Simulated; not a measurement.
# Sc3Ga2N5: a trial structure relaxed

The task: take a trial cell of Sc3Ga2N5 to zero force and stress.

Program: an electronic-structure code. Level of theory: DFT PBE, scalar-relativistic, plane waves, PAW. These are calculated values, not measurements.

### 1 Starting point

It takes space group I4/mmm (No. 139, tetragonal). Conventional cell: a = 3.440 Å, b = 3.440 Å, c = 24.322 Å, α = 90.00°, β = 90.00°, γ = 90.00°. Around Sc (site symmetry 4mm) lie 6 N at 2.43 Å. Sc (site symmetry 4/mmm) is surrounded by 6 N at 2.43 Å. Around Ga (site symmetry 4mm) lie 6 N at 2.43 Å. N (site symmetry 4mm) is surrounded by 1 Sc at 2.43 Å and 5 Ga at 2.43 Å. N (site symmetry 4mm) has 5 Sc at 2.43 Å and 1 Ga at 2.43 Å in its first shell of neighbours. N (site symmetry 4/mmm) is surrounded by 6 Sc at 2.43 Å.

As a file:

```
CELL_PARAMETERS angstrom
-1.71984 1.71984 12.16109
1.71984 -1.71984 12.16109
1.71984 1.71984 -12.16109
ATOMIC_POSITIONS crystal
Sc 0.90000 0.90000 0.00000
Sc 0.50000 0.50000 0.00000
Sc 0.10000 0.10000 0.00000
Ga 0.70000 0.70000 0.00000
Ga 0.30000 0.30000 0.00000
N 0.80000 0.80000 0.00000
N 0.40000 0.40000 0.00000
N 0.00000 0.00000 0.00000
N 0.60000 0.60000 0.00000
N 0.20000 0.20000 0.00000
```


### 2 The guess as it stands, on a coarse mesh

File input.yaml:

```yaml
crystal:
  lattice:
    - [-1.7198385, 1.7198385, 12.16109463]
    - [1.7198385, -1.7198385, 12.16109463]
    - [1.7198385, 1.7198385, -12.16109463]
  atoms:
    - { symbol: Sc, position: [0.9, 0.9, 0.0] }
    - { symbol: Sc, position: [0.5, 0.5, 0.0] }
    - { symbol: Sc, position: [0.1, 0.1, 0.0] }
    - { symbol: Ga, position: [0.7, 0.7, 0.0] }
    - { symbol: Ga, position: [0.3, 0.3, 0.0] }
    - { symbol: "N", position: [0.8, 0.8, 0.0] }
    - { symbol: "N", position: [0.4, 0.4, 0.0] }
    - { symbol: "N", position: [0.0, 0.0, 0.0] }
    - { symbol: "N", position: [0.6, 0.6, 0.0] }
    - { symbol: "N", position: [0.2, 0.2, 0.0] }
basis:
  ecutwfc: 420
kpoints:
  mp_grid: { grid: [8, 8, 8] }
hamiltonian:
  xc: pbe
scf:
  occupations: { method: gaussian, width: 0.1 }
  lower_state_search: "off"
output:
  forces: true
  stress: true
  eigenvalues: true
```

The run is started by

```console
$ dft run input.yaml --threads 4 --pin off --max-ram 8192MiB --backend cpu --events-out ev --progress --plain --runs-dir out
```

The program printed (excerpt; [...] marks lines left out):

```text
[...]
SCF converged after 7 iterations
Free energy (F): -15900.187328 eV
[...]
E sigma→0 (E₀):  -15900.187185 eV
Entropy (-TS):   -0.000287 eV (-0.029 meV/atom)
Fermi energy:    8.565754 eV
[...]
--- Forces (eV/Å), atoms counted from 1 ---
  atom   1  Sc    -0.00000000     0.00000000    -0.34640394
  atom   2  Sc     0.00000000    -0.00000000    -0.00000000
  atom   3  Sc     0.00000000    -0.00000000     0.34640394
  atom   4  Ga    -0.00000000    -0.00000000     0.33577559
  atom   5  Ga    -0.00000000    -0.00000000    -0.33577559
  atom   6  N      0.00000000    -0.00000000    -0.35656278
  atom   7  N      0.00000000    -0.00000000     0.34392295
  atom   8  N      0.00000000     0.00000000    -0.00000000
[...]
--- Stress (GPa, compression-positive) ---
      -29.317498       0.000000       0.000000
        0.000000     -29.317498       0.000000
        0.000000      -0.000000     -29.916996
  P = ⅓ Tr σ = -29.5173 GPa (-295.173 kbar)
--- Band table (eV; the first three rows and the last of 59) ---
[...]
```

Wall time 15 s (4 threads of Intel Xeon at 2.50GHz (Skylake/Cascade Lake), shared host); peak memory 0.74 GiB.

The probe gives pressure -29.5 GPa, largest force 0.36 eV/Å, gap on this mesh 0.16 eV. A cheap, loose relaxation comes first.

[end of part 1 of 3]
